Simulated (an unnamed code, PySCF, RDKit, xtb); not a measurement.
# VN2H5O2: ranking a sample of isomers

A sample of isomers of VN2H5O2 is drawn. Aim: find which of them has the lowest free energy at 298.15 K, then its properties. The sample is small against all isomers, and the most stable one of this formula need not be in it. One structure proposed beforehand is put among the starts (marked given), to see whether the search confirms or beats it.

The funnel: GFN2-xTB relaxations, single points with a density functional, relaxations at PBE0-D4/def2-SVP, harmonic vibrations (at GFN2-xTB), and a last energy at a higher level. All values are calculated.

1 further run of the same task is left out (set aside as unsound or not needed).

## (1) Possible bonding patterns

Isomers were drawn by moving bonds and hydrogen atoms under normal valences; this is a sample, not all of them. O–O, O–halogen and N–halogen bonds and N–N–N chains are not drawn. That gives 1 candidate.

```tsv
label	SMILES	spin
c837	[NH]=[V]([NH2])([OH])[OH]	singlet
```

Candidates are built by distance geometry, with a force field where one applies, in up to four conformers (letters a to d). 6 more come from a given structure, shaken or with two atoms exchanged.

## (2) Search with GFN2-xTB

All 8 starts are relaxed the same way. One of them, c003 (given structure with two atoms exchanged), in full:

File start.xyz:

```xyz
10
c003
N     -1.331400     0.583500    -1.263600
N      1.396500     1.597100    -0.274200
O     -0.743900     0.489800     1.778500
O      0.635000    -1.593400    -0.293800
V     -0.067000     0.301500    -0.026500
H     -1.859200     1.555200    -1.293800
H      1.510300    -1.687500     0.369200
H     -0.030000    -2.230900     0.062700
H     -1.333900    -0.336100     1.956800
H      1.906800     1.269600    -1.012400
```

Started as:

```
$ xtb start.xyz --gfn 2 --opt --uhf 2
```

The log of the run, shortened:

```text
* xtb version 6.7.1
[...]
          :  # basis functions                  31          :
[...]
          :  # electrons                        32          :
[...]
          :  Hamiltonian                  GFN2-xTB          :
[...]
          :  net charge                          0          :
          :  unpaired electrons                  2          :
[...]
   *** convergence criteria satisfied after 53 iterations ***
[...]
   *** GEOMETRY OPTIMIZATION CONVERGED AFTER 120 ITERATIONS ***
[...]
   *** convergence criteria satisfied after 3 iterations ***
[...]
         ::                     SUMMARY                     ::
         :::::::::::::::::::::::::::::::::::::::::::::::::::::
         :: total energy             -18.346244576575 Eh    ::
         :: gradient norm              0.001146153895 Eh/a0 ::
         :: HOMO-LUMO gap              1.422147918485 eV    ::
         ::.................................................::
         :: SCC energy               -18.504171541250 Eh    ::
         :: -> isotropic ES            0.076926418466 Eh    ::
         :: -> anisotropic ES          0.006083753019 Eh    ::
         :: -> anisotropic XC          0.004823762421 Eh    ::
         :: -> dispersion             -0.004847522526 Eh    ::
         :: repulsion energy           0.157926964675 Eh    ::
         :: add. restraining           0.000000000000 Eh    ::
         :: total charge               0.000000000000 e     ::
         :::::::::::::::::::::::::::::::::::::::::::::::::::::
[...]
        17        1.0000           -0.3157220              -8.5912 (HOMO)
        18                         -0.2634590              -7.1691 (LUMO)
[...]
     #   Z          covCN         q      C6AA      α(0)
     1   7 N        1.648    -0.331    29.163     7.966
     2   7 N        1.648    -0.351    29.702     8.039
     3   8 O        1.544    -0.491    22.787     6.440
     4   8 O        1.626    -0.510    23.120     6.490
     5  23 V        2.333     0.409   200.913    32.247
     6   1 H        0.860     0.189     1.161     1.688
     7   1 H        0.805     0.312     0.686     1.301
     8   1 H        0.805     0.314     0.681     1.296
     9   1 H        0.808     0.277     0.795     1.401
    10   1 H        0.860     0.183     1.199     1.715
[...]
     #   Z sym  total        # sym  WBO       # sym  WBO       # sym  WBO
 ---------------------------------------------------------------------------
     1   7 N    3.267 --     5 V    1.903     6 H    0.904     2 N    0.372
     2   7 N    3.226 --     5 V    1.846    10 H    0.907     1 N    0.372
     3   8 O    2.243 --     5 V    1.188     9 H    0.884
     4   8 O    1.987 --     7 H    0.888     8 H    0.885     5 V    0.185
     5  23 V    5.296 --     1 N    1.903     2 N    1.846     3 O    1.188
                             4 O    0.185
     6   1 H    0.964 --     1 N    0.904
     7   1 H    0.903 --     4 O    0.888
     8   1 H    0.902 --     4 O    0.885
     9   1 H    0.924 --     3 O    0.884
    10   1 H    0.967 --     2 N    0.907
 ---------------------------------------------------------------------------
[...]
molecular dipole:
                 x           y           z       tot (Debye)
 q only:        0.083      -0.485      -0.751
   full:        0.062      -0.522      -0.062       1.346
molecular quadrupole (traceless):
[...]
          | TOTAL ENERGY              -18.346244576575 Eh   |
          | GRADIENT NORM               0.001146153895 Eh/α |
          | HOMO-LUMO GAP               1.422147918485 eV   |
           -------------------------------------------------
[...]
```

## (3) What the search left

8 of the 8 relaxations converged; 2 ended on a minimum already found. 6 distinct structures remain:

```tsv
label	start	SMILES after	spin	energy (kcal/mol)	note
c945	altered	[NH]=[V]([NH2])([OH])[OH]	singlet	0.0	
c837b	drawn	[NH]=[V]([NH2])([OH])[OH]	singlet	4.9	
c328	altered	[NH][O][VH]([NH2])[OH] ‡	singlet	6.3	
c188	altered	[OH][N]1[NH2][VH]1[OH] ‡	singlet	25.2	
c268	altered	[NH]=[V]([NH2])([OH])[OH]	triplet	56.7	
c003	altered	[NH][V]([NH])[OH].[OH2] ‡	triplet	69.8	fell apart
```

‡ marks the bonded skeleton alone, with all bonds drawn single: no Lewis structure was assigned that passes a check against the bond lengths.

GFN2-xTB has no spin polarisation, so it can't rank spin states and is rough for open shells.

## (4) Second filter: single points

A choice of the minima (the low ones first, few conformers of a pattern, up to a cap) and the lowest that fell apart get a single point at r2SCAN-D4/def2-SVP on the tight-binding geometry, and one at HF/STO-3G for comparison. The lowest singlets are also tried as triplets at the same geometry (label ending in t). The first, c945:

File input.yaml:

```yaml
crystal:
  periodic: [false, false, false]
  atoms:
    - {symbol: "N", position_ang: [-0.868785, 0.794386, -1.095475]}
    - {symbol: N, position_ang: [0.510677, -1.262077, -0.401748]}
    - {symbol: O, position_ang: [-0.399107, 0.508894, 1.528001]}
    - {symbol: O, position_ang: [1.638868, 1.265303, -0.275618]}
    - {symbol: V, position_ang: [0.232275, 0.441740, -0.001208]}
    - {symbol: H, position_ang: [-1.577477, 1.102740, -1.756599]}
    - {symbol: H, position_ang: [1.193357, -1.780979, 0.146821]}
    - {symbol: H, position_ang: [0.110432, -1.861875, -1.113799]}
    - {symbol: H, position_ang: [-1.089585, 0.700090, 2.161703]}
    - {symbol: H, position_ang: [2.201066, 1.908694, -0.705004]}
basis:
  gaussian: {orbitals: def2-SVP}
hamiltonian: {xc: r2scan, dispersion: d4}
magnetization: {spin_polarized: false}
output: {orbitals: {seedname: orbitals}}
total_charge: 0
scf: {lower_state_search: off}
```

Started as:

```
$ dft run input.yaml --threads 2 --pin off --max-ram 5220MiB --events-out events.jsonl --progress --plain --runs-dir runs
```

The log of the run, shortened:

```text
Warning: RAYON_NUM_THREADS=2 ignored (pool sized by the plan → 2); use --threads N
Functional definition: r2SCAN
  name "r2SCAN"
[...]
1302 factors; their error is unknown
[...]
mean field -32832.91153301 eV, -1206.5872438915 hartree, gradient 2.5e-6 eV, S^2 0.000000; 0 other end points of the search recorded, 0 dependent functions left out
reference -32832.91155464 eV, -1206.5872446863 hartree; 29, 29 occupied and 83, 83 virtual orbitals, 1302 factors
Total energy: -32832.96340374 eV, -1206.5891501056 hartree
Checks for a lower state left out: stability, starts, cluster_reference, orbital_swaps, neighbouring_geometries, increment
```

Run time: 2.1 s. Hardware: 2 threads of Intel Xeon 6975P-C (Granite Rapids), shared host; peak memory 0.16 GiB.

Relative energies in kcal/mol, each column from its lowest structure that stays in one piece:

```tsv
label	SMILES	spin	GFN2-xTB	HF/STO-3G	r2SCAN-D4/def2-SVP
c945	[NH]=[V]([NH2])([OH])[OH]	singlet	0.0	0.0	0.0
c837b	[NH]=[V]([NH2])([OH])[OH]	singlet	4.9	14.0	14.8
c003	[NH][V]([NH])[OH].[OH2] ‡	triplet	69.8	107.2	86.2
c945t	[NH]=[V]([NH2])([OH])[OH]	triplet	–	–	88.7
c328	[NH][O][VH]([NH2])[OH] ‡	singlet	6.3	129.2	93.4
c328t	[NH][O][VH]([NH2])[OH] ‡	triplet	–	–	128.8
c188	[OH][N]1[NH2][VH]1[OH] ‡	singlet	25.2	135.1	145.1
```

‡ marks the bonded skeleton alone, with all bonds drawn single: no Lewis structure was assigned that passes a check against the bond lengths.

## (5) Relaxing the best candidates

3 candidates are relaxed at PBE0-D4/def2-SVP (chosen among the lowest in one piece, with other spins of them). The first, c945:

Edit input.yaml of step 4 so:

```diff
@@ -3,3 +3,3 @@
   atoms:
-    - {symbol: "N", position_ang: [-0.868785, 0.794386, -1.095475]}
+    - {symbol: N, position_ang: [-0.868785, 0.794386, -1.095475]}
     - {symbol: N, position_ang: [0.510677, -1.262077, -0.401748]}
@@ -14,7 +14,10 @@
 basis:
-  gaussian: {orbitals: def2-SVP}
-hamiltonian: {xc: r2scan, dispersion: d4}
-magnetization: {spin_polarized: false}
-output: {orbitals: {seedname: orbitals}}
-total_charge: 0
-scf: {lower_state_search: off}
+  gaussian:
+    orbitals: def2-SVP
+hamiltonian:
+  xc: pbe0
+  dispersion: d4
+scf:
+  lower_state_search: off
+relax:
+  f_tol: 0.006
```

Started as:

```
$ dft run input.yaml --threads 2 --pin off --max-ram 5220MiB --events-out events.jsonl --progress --plain --runs-dir runs
```

The log of the run, shortened:

```text
Warning: RAYON_NUM_THREADS=2 ignored (pool sized by the plan → 2); use --threads N
[...]
Functional definition: PBE0
  name "PBE0"
[...]
1266 factors; integrals over basis functions are off by at most 2.4e-4 eV
[...]
mean field -32822.78251837 eV, -1206.2150094689 hartree, gradient 2.2e-6 eV, S^2 0.000000; 0 other end points of the search recorded, 0 dependent functions left out
[...]
reference -32822.78256741 eV, -1206.2150112712 hartree; 29, 29 occupied and 83, 83 virtual orbitals, 1266 factors
relax step   1: F+E_penalty+E_count = -32822.96236042 eV  Δ(F+E_penalty+E_count) = +0.000e0 eV  max|allowed force component| = 3.762e0 eV/Å  Δτ_max = 0.0000 Å  (20 SCF iters, accepted)
[...]
relax step   3: F+E_penalty+E_count = -32823.44405898 eV  Δ(F+E_penalty+E_count) = -1.174e-1 eV  max|allowed force component| = 3.923e-1 eV/Å  Δτ_max = 0.0673 Å  (26 SCF iters, accepted)
[...]
Atom 1 at     0.548609    -1.369835    -0.404884 Å, force     0.000439    -0.001937    -0.000305 eV/Å
Atom 2 at    -0.310607     0.533980     1.679658 Å, force     0.000237    -0.000981    -0.001013 eV/Å
Atom 3 at     1.766446     1.305962    -0.149155 Å, force    -0.000471    -0.001319    -0.000453 eV/Å
Atom 4 at     0.275318     0.376000     0.021564 Å, force     0.003425     0.001512     0.004638 eV/Å
Atom 5 at    -1.528777     1.222529    -1.669782 Å, force     0.001056    -0.000146     0.001158 eV/Å
Atom 6 at     1.221066    -1.919392     0.126076 Å, force    -0.003597     0.001292    -0.003043 eV/Å
Atom 7 at     0.106760    -1.914872    -1.135134 Å, force     0.002601     0.001321     0.002706 eV/Å
Atom 8 at    -1.214456     0.778150     1.899684 Å, force    -0.000716     0.000409    -0.000038 eV/Å
Atom 9 at     1.915075     1.941591    -0.855456 Å, force    -0.000219     0.000421    -0.000602 eV/Å
Dipole moment:    -0.366552    -0.009372    -0.420156 e Å
Checks for a lower state left out: stability, starts, cluster_reference, orbital_swaps, neighbouring_geometries, increment
```

Run time: 26 s. Hardware: 2 threads of Intel Xeon 6975P-C (Granite Rapids), shared host; peak memory 0.25 GiB.

Energy change by step (eV): 0.0000, -0.3643, -0.4817, -0.5780, -0.6153, -0.6656, -0.6719, -0.6725, -0.6727, -0.6727.

After the run. Bond lengths: N1–V5 1.597 Å, N2–V5 1.818 Å, O3–V5 1.766 Å, O4–V5 1.766 Å, N1–H6 1.018 Å, N2–H7 1.018 Å, N2–H8 1.013 Å, O3–H9 0.962 Å, O4–H10 0.962 Å. Some angles: N1–V5–N2 104.1°, N1–V5–O3 111.1°, N1–V5–O4 111.1°, N2–V5–O3 110.9°, N2–V5–O4 110.9°, O3–V5–O4 108.9°, V5–N1–H6 176.9°, V5–N2–H7 119.7°, V5–N2–H8 128.3°, V5–O3–H9 123.3°.

## (6) The relaxed candidates

```tsv
label	spin	r2SCAN-D4/def2-SVP (kcal/mol)	PBE0-D4/def2-SVP, relaxed (kcal/mol)	time	note
c945	singlet	0.0	0.0	26 s	
c837b	singlet	14.8	0.0	58 s	same minimum as c945
c945t	triplet	88.7	40.1	2.7 min
```

c945: Bond lengths: N1–V5 1.597 Å, N2–V5 1.818 Å, O3–V5 1.766 Å, O4–V5 1.766 Å, N1–H6 1.018 Å, N2–H7 1.018 Å, N2–H8 1.013 Å, O3–H9 0.962 Å, O4–H10 0.962 Å. Some angles: N1–V5–N2 104.1°, N1–V5–O3 111.1°, N1–V5–O4 111.1°, N2–V5–O3 110.9°, N2–V5–O4 110.9°, O3–V5–O4 108.9°, V5–N1–H6 176.9°, V5–N2–H7 119.7°, V5–N2–H8 128.3°, V5–O3–H9 123.3°.

c837b: Bond lengths: N1–V5 1.597 Å, N2–V5 1.818 Å, O3–V5 1.766 Å, O4–V5 1.766 Å, N1–H6 1.018 Å, N2–H7 1.013 Å, N2–H8 1.018 Å, O3–H9 0.962 Å, O4–H10 0.962 Å. Some angles: N1–V5–N2 104.0°, N1–V5–O3 111.1°, N1–V5–O4 111.1°, N2–V5–O3 110.9°, N2–V5–O4 110.9°, O3–V5–O4 108.9°, V5–N1–H6 176.9°, V5–N2–H7 128.3°, V5–N2–H8 119.7°, V5–O3–H9 123.3°.

c945t: Bond lengths: N1–V5 1.846 Å, N2–V5 1.817 Å, O3–V5 1.769 Å, O4–V5 1.773 Å, N1–H6 1.031 Å, N2–H7 1.018 Å, N2–H8 1.019 Å, O3–H9 0.965 Å, O4–H10 0.966 Å. Some angles: N1–V5–N2 101.0°, N1–V5–O3 112.4°, N1–V5–O4 112.4°, N2–V5–O3 111.0°, N2–V5–O4 108.1°, O3–V5–O4 111.4°, V5–N1–H6 117.8°, V5–N2–H7 126.4°, V5–N2–H8 122.6°, V5–O3–H9 123.0°.

## (7) Harmonic analysis of the finalists

The lowest few in one piece go on as finalists. In this search the thermal terms come from GFN2-xTB at its own nearest minimum. The first, c945:

File start.xyz:

```xyz
10
c945
N     -0.827713     0.862803    -1.025497
N      0.548609    -1.369835    -0.404884
O     -0.310607     0.533980     1.679658
O      1.766446     1.305962    -0.149155
V      0.275318     0.376000     0.021564
H     -1.528777     1.222529    -1.669782
H      1.221066    -1.919392     0.126076
H      0.106760    -1.914872    -1.135134
H     -1.214456     0.778150     1.899684
H      1.915075     1.941591    -0.855456
```

Started as:

```
$ xtb start.xyz --gfn 2 --ohess tight
```

The log of the run, shortened:

```text
* xtb version 6.7.1
[...]
          :  # basis functions                  31          :
[...]
          :  # electrons                        32          :
[...]
          :  Hamiltonian                  GFN2-xTB          :
[...]
          :  net charge                          0          :
          :  unpaired electrons                  0          :
[...]
   *** convergence criteria satisfied after 22 iterations ***
[...]
   *** GEOMETRY OPTIMIZATION CONVERGED AFTER 16 ITERATIONS ***
[...]
   *** convergence criteria satisfied after 3 iterations ***
[...]
         ::                     SUMMARY                     ::
         :::::::::::::::::::::::::::::::::::::::::::::::::::::
         :: total energy             -18.457502725228 Eh    ::
         :: gradient norm              0.000180400833 Eh/a0 ::
         :: HOMO-LUMO gap              3.317027357790 eV    ::
         ::.................................................::
         :: SCC energy               -18.620421295147 Eh    ::
         :: -> isotropic ES            0.085586261876 Eh    ::
         :: -> anisotropic ES          0.009670620659 Eh    ::
         :: -> anisotropic XC         -0.002000026835 Eh    ::
         :: -> dispersion             -0.004950476080 Eh    ::
         :: repulsion energy           0.162918569919 Eh    ::
         :: add. restraining           0.000000000000 Eh    ::
         :: total charge               0.000000000000 e     ::
         :::::::::::::::::::::::::::::::::::::::::::::::::::::
[...]
        16        2.0000           -0.3736599             -10.1678 (HOMO)
        17                         -0.2517612              -6.8508 (LUMO)
[...]
molecular dipole:
                 x           y           z       tot (Debye)
 q only:       -0.285      -0.202      -0.408
   full:        0.348      -0.070       0.366       1.296
molecular quadrupole (traceless):
[...]
          | TOTAL ENERGY              -18.457502725215 Eh   |
          | TOTAL ENTHALPY            -18.387012585665 Eh   |
          | TOTAL FREE ENERGY         -18.428100517179 Eh   |
          | GRADIENT NORM               0.000180415922 Eh/α |
[...]
```

## (8) Thermal terms of the finalists

As xtb prints them, at 298.15 K, with its own treatment of low modes:

```tsv
label	SMILES	spin	lowest mode (cm⁻¹)	zero-point (kcal/mol)	G − E (kcal/mol)
c945	[NH]=[V]([NH2])([OH])[OH]	singlet	155	38.2	18.5
c945t	[NH]=[V]([NH2])([OH])[OH]	triplet	134	37.7	17.9
```

## (9) The final energy

Each finalist gets a single point at CCSD(T)/def2-SVP + MP2/def2-TZVPP - MP2/def2-SVP.

c945, CCSD(T)/def2-SVP:

File input.yaml:

```yaml
crystal:
  periodic: [false, false, false]
  atoms:
    - {symbol: "N", position_ang: [-0.827713, 0.862803, -1.025497]}
    - {symbol: "N", position_ang: [0.548609, -1.369835, -0.404884]}
    - {symbol: O, position_ang: [-0.310607, 0.533980, 1.679658]}
    - {symbol: O, position_ang: [1.766446, 1.305962, -0.149155]}
    - {symbol: V, position_ang: [0.275318, 0.376000, 0.021564]}
    - {symbol: H, position_ang: [-1.528777, 1.222529, -1.669782]}
    - {symbol: H, position_ang: [1.221066, -1.919392, 0.126076]}
    - {symbol: H, position_ang: [0.106760, -1.914872, -1.135134]}
    - {symbol: H, position_ang: [-1.214456, 0.778150, 1.899684]}
    - {symbol: H, position_ang: [1.915075, 1.941591, -0.855456]}
basis:
  gaussian:
    orbitals: def2-SVP
total_charge: 0
correlation:
  method: ccsd_t
  frozen_orbitals: {V: 5, O: 1, "N": 1, H: 0}
```

Started as:

```
$ dft run input.yaml --threads 2 --pin off --max-ram 5220MiB --events-out events.jsonl --progress --plain --runs-dir runs
```

The log of the run, shortened:

```text
Warning: RAYON_NUM_THREADS=2 ignored (pool sized by the plan → 2); use --threads N
Functional definition: HF
  name "HF"
[...]
1156 factors; integrals over basis functions are off by at most 1.2e-3 eV
[...]
mean field -32763.31459639 eV, -1204.0296036452 hartree, gradient 2.0e-6 eV, S^2 0.000000; 0 other end points of the search recorded, 0 dependent functions left out; unrestricted orbitals would lower it
9 core orbitals not correlated: weight in the atoms' cores, before any rotation towards them, 1.000 or more for the frozen orbitals, at most 0.000 for the correlated occupied ones
reference -32763.31459639 eV, -1204.0296036452 hartree; 20, 20 occupied and 83, 83 virtual orbitals, 1156 factors
second order -33.49297255 eV of doubles, -0.00000000 eV of singles
cycle   1  -28.25488545 eV  change     5.2e0 eV  update   4.3e-1
[...]
cycle  14  -31.61453373 eV  change   -2.3e-5 eV  update   1.3e-5
perturbative correction -2.02368277 eV, -0.0743689700 hartree
Total energy: -32796.95281290 eV, -1205.2657853009 hartree
```

It took 17 s on 2 threads of Intel Xeon 6975P-C (Granite Rapids), shared host; peak memory 0.66 GiB.

## (10) c945 at MP2/def2-TZVPP

Edit input.yaml of step 9 so:

```diff
@@ -15,6 +15,5 @@
   gaussian:
-    orbitals: def2-SVP
-total_charge: 0
+    orbitals: def2-TZVPP
 correlation:
-  method: ccsd_t
+  method: mp2
   frozen_orbitals: {V: 5, O: 1, "N": 1, H: 0}
```

Started as:

```
$ dft run input.yaml --threads 2 --pin off --max-ram 5220MiB --events-out events.jsonl --progress --plain --runs-dir runs
```

The log of the run:

```text
Warning: RAYON_NUM_THREADS=2 ignored (pool sized by the plan → 2); use --threads N
[... 2 set-up lines as earlier in the session ...]
  exchange = exact_x
  correlation = 0
1645 factors; integrals over basis functions are off by at most 7.2e-4 eV
mean field evaluation 1: about -32761.8019 eV, gradient 9.3e1 eV
mean field evaluation 2: about -32762.0079 eV, gradient 9.3e1 eV
mean field evaluation 4: about -32775.4021 eV, gradient 2.2e1 eV
mean field evaluation 8: about -32776.2114 eV, gradient 6.6e-1 eV
mean field evaluation 16: about -32776.2433 eV, gradient 2.7e-6 eV
mean field -32776.24332507 eV, -1204.5047256606 hartree, gradient 2.3e-6 eV, S^2 0.000000; 1 other end points of the search recorded, 0 dependent functions left out; unrestricted orbitals would lower it
9 core orbitals not correlated: weight in the atoms' cores, before any rotation towards them, 1.000 or more for the frozen orbitals, at most 0.000 for the correlated occupied ones
reference -32776.24332507 eV, -1204.5047256606 hartree; 20, 20 occupied and 229, 229 virtual orbitals, 1645 factors
second order -43.06651048 eV of doubles, -0.00000000 eV of singles
Total energy: -32819.30983555 eV, -1206.0873907293 hartree
```

It took 13 s on 2 threads of Intel Xeon 6975P-C (Granite Rapids), shared host; peak memory 0.71 GiB.

(Part 1 of 2 ends here.)
